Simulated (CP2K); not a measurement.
# SnCl3 (SMILES [Cl][Sn]([Cl])[Cl]) at MNDO

Aim: the vertical ionisation energy of SnCl3 at MNDO, from 2 runs. Input form: an ASE script.

The calculation is run with CP2K 2026.2.

3 further runs of the same task are left out: 2 that didn't finish, 1 set aside as unsound or not needed.

## (1) Starting point

SnCl3: 4 atoms, total charge 0, spin state doublet. As SMILES, `[Cl][Sn]([Cl])[Cl]`. Geometry: relaxed at PBE0-D4/def2-TZVP.

Bond lengths: Cl1–Sn2 2.331 Å, Sn2–Cl3 2.330 Å, Sn2–Cl4 2.330 Å. Angles: Cl1–Sn2–Cl3 107.6°, Cl1–Sn2–Cl4 107.6°, Cl3–Sn2–Cl4 107.6°.

## (2) Energy and forces at MNDO

Input file molecule.xyz:

```xyz
4

Cl     0.676200     0.523900     2.003400
Sn    -0.589300    -0.121200     0.155700
Cl     0.394200    -2.034200    -0.741100
Cl    -0.425500     1.571000    -1.438200
```

Input file run.py:

```python
import numpy as np
from ase.io import read
from ase.calculators.cp2k import CP2K

atoms = read("molecule.xyz")
atoms.set_cell([17.3, 19.6, 19.4])
atoms.center()
template = """
&FORCE_EVAL
    METHOD QUICKSTEP
    &DFT
        MULTIPLICITY 2
        LSD T
        # Quickstep
        &QS
            METHOD MNDO
            EPS_DEFAULT 1.0E-10
            &SE
                &COULOMB
                    CUTOFF [angstrom] 50
                    RC_RANGE [angstrom] 0
                &END COULOMB
                &EXCHANGE
                    CUTOFF [angstrom] 50
                    RC_RANGE [angstrom] 0
                &END EXCHANGE
            &END SE
        &END QS
        &POISSON
            PERIODIC NONE
            POISSON_SOLVER ANALYTIC
        &END POISSON
        &SCF
            SCF_GUESS ATOMIC
            EPS_SCF 1.0E-07
            MAX_SCF 80
            ADDED_MOS 8
            &DIAGONALIZATION
                ALGORITHM STANDARD
            &END DIAGONALIZATION
            &MIXING
                METHOD DIRECT_P_MIXING
                ALPHA 0.4
            &END MIXING
        &END SCF
        &PRINT
            &MOMENTS
                PERIODIC F
                REFERENCE COM
                MAX_MOMENT 1
            &END MOMENTS
            &MO ON
                ENERGIES T
                OCCUPATION_NUMBERS T
                NDIGITS 6
                &EACH
                    QS_SCF 0
                &END EACH
                ADD_LAST NUMERIC
            &END MO
            &HIRSHFELD OFF
            &END HIRSHFELD
        &END PRINT
    &END DFT
    # structure
    &SUBSYS
    &END SUBSYS
&END FORCE_EVAL
"""
calc = CP2K(command="cp2k.psmp -s", label="mol", inp=template, basis_set=None, basis_set_file=None, potential_file=None, pseudo_potential=None, xc=None, cutoff=None, max_scf=None, charge=None, uks=False,
            force_eval_method=None, print_level="LOW", poisson_solver=None, stress_tensor=False)
atoms.calc = calc
e = atoms.get_potential_energy()
f = atoms.get_forces()
print(f"energy = {e:.6f} eV")
print("forces (eV/angstrom):")
for s, v in zip(atoms.get_chemical_symbols(), f):
    print(f"{s:2s} {v[0]:10.5f} {v[1]:10.5f} {v[2]:10.5f}")
```

Run with:

```bash
$ OMP_NUM_THREADS=1 python run.py
```

What it wrote:

```text
energy = -1161.954014 eV
forces (eV/angstrom):
Cl   -0.59411   -0.22879   -0.48422
Sn    1.37465    0.24168   -0.36458
Cl   -0.51056    0.52241    0.32231
Cl   -0.26998   -0.53530    0.52649
```

mol.out:

```text
CP2K| version string:                                       CP2K version 2026.2
 CP2K| Input file name                                                   mol.inp

[... 16 lines left out ...]
 *** WARNING in qs_kind_types.F:2264 :: Information provided in the input ***
[... 17 lines left out ...]
 *** WARNING in qs_environment.F:2191 :: More ADDED_MOs requested for beta ***
[... 5 lines left out ...]
 *** warning.                                                              ***
[... 76 lines left out ...]
  *** SCF run converged in    23 steps ***
[... 9 lines left out ...]
  Heat of formation [kcal/mol]:                               -77.82121938865802
[... 26 lines left out ...]
 SE_DIPOLE| Moment [a.u.]           0.98072453       0.17249020      -0.26120401
[... 1 line left out ...]
 SE_DIPOLE| Derivative [a.u.]       0.00000000       0.00000000       0.00000000
[... 27 lines left out ...]
 -------------------------------------------------------------------------------
```

It took 1.5 s on 1 thread of Arm Neoverse N1, shared host; peak memory 0.14 GiB.

## (3) The singlet cation at the same level

molecule.xyz is that of step 2.

Input file cp2k_ase.py:

```python
import numpy as np
from ase.io import read
from ase.calculators.cp2k import CP2K

atoms = read("molecule.xyz")
atoms.set_cell([17.3, 19.6, 19.4])
atoms.center()
inp = """
&FORCE_EVAL
 METHOD Quickstep
 &DFT
  CHARGE 1
  &QS
   METHOD MNDO
   EPS_DEFAULT 1.0E-10
   &SE
    &COULOMB
     CUTOFF [angstrom] 50
     RC_RANGE [angstrom] 0
    &END COULOMB
    &EXCHANGE
     CUTOFF [angstrom] 50
     RC_RANGE [angstrom] 0
    &END EXCHANGE
   &END SE
  &END QS
  &POISSON
   PERIODIC NONE
   POISSON_SOLVER ANALYTIC
  &END POISSON
  &SCF
   SCF_GUESS ATOMIC
   EPS_SCF 1.0E-07
   MAX_SCF 50
   &OT
    MINIMIZER DIIS
    PRECONDITIONER FULL_ALL
   &END OT
   &OUTER_SCF
    EPS_SCF 1.0E-07
    MAX_SCF 8
   &END OUTER_SCF
  &END SCF
  &PRINT
   &MOMENTS
    PERIODIC F
    REFERENCE COM
    MAX_MOMENT 1
   &END MOMENTS
   &MO_CUBES
    NLUMO 1
    NHOMO -1
    WRITE_CUBE F
   &END MO_CUBES
   &HIRSHFELD OFF
   &END HIRSHFELD
  &END PRINT
 &END DFT
 &SUBSYS
 &END SUBSYS
&END FORCE_EVAL
"""
calc = CP2K(command="cp2k.psmp -s", label="gas", inp=inp, basis_set=None, basis_set_file=None, potential_file=None, pseudo_potential=None, xc=None, cutoff=None, max_scf=None, charge=None, uks=False,
            force_eval_method=None, print_level="LOW", poisson_solver=None, stress_tensor=False)
atoms.calc = calc
e = atoms.get_potential_energy()
f = atoms.get_forces()
print(f"energy = {e:.6f} eV")
print("forces (eV/angstrom):")
for s, v in zip(atoms.get_chemical_symbols(), f):
    print(f"{s:2s} {v[0]:10.5f} {v[1]:10.5f} {v[2]:10.5f}")
```

Run with:

```bash
$ OMP_NUM_THREADS=1 python cp2k_ase.py
```

What it wrote:

```text
energy = -1150.355635 eV
forces (eV/angstrom):
Cl   -1.20754   -0.40064   -0.65154
Sn    3.00551    0.52843   -0.79931
Cl   -1.08134    0.73791    0.57057
Cl   -0.71664   -0.86569    0.88027
```

gas.out:

```text
CP2K| version string:                                       CP2K version 2026.2
 CP2K| Input file name                                                   gas.inp

[... 19 lines left out ...]
 *** WARNING in qs_kind_types.F:2264 :: Information provided in the input ***
[... 86 lines left out ...]
  Heat of formation [kcal/mol]:                               189.64377018744651
[... 22 lines left out ...]
  *** SCF run converged in     5 steps ***
[... 11 lines left out ...]
  outer SCF iter =    2 RMS gradient =   0.44E-07 energy =        -42.2747935726
[... 3 lines left out ...]
 SE_DIPOLE| Moment [a.u.]           0.91602364       0.16112943      -0.24405759
[... 3 lines left out ...]
 *** WARNING in qs_scf_post_se.F:140 :: Printing of MO cube files not ***
[... 28 lines left out ...]
 -------------------------------------------------------------------------------
```

It took 2.1 s on 1 thread of Arm Neoverse N1, shared host; peak memory 0.14 GiB.

## (4) Summary of results

At MNDO:

```
                                          quantity           value
                       doublet SnCl3: total energy    -42.70103 Eh
                      doublet SnCl3: dipole moment          2.62 D
 doublet SnCl3: HOMO energy (highest over α and β)       -11.85 eV
  doublet SnCl3: LUMO energy (lowest over α and β)        -5.27 eV
                  doublet SnCl3: heat of formation  -77.8 kcal/mol
                      singlet cation: total energy    -42.27479 Eh
                 singlet cation: heat of formation  189.6 kcal/mol
vertical ionisation energy (to the singlet cation)       11.598 eV
```

In words: The vertical ionisation energy comes to 11.60 eV (267 kcal/mol). Only the singlet of the ionised species was computed; a triplet could lie lower.
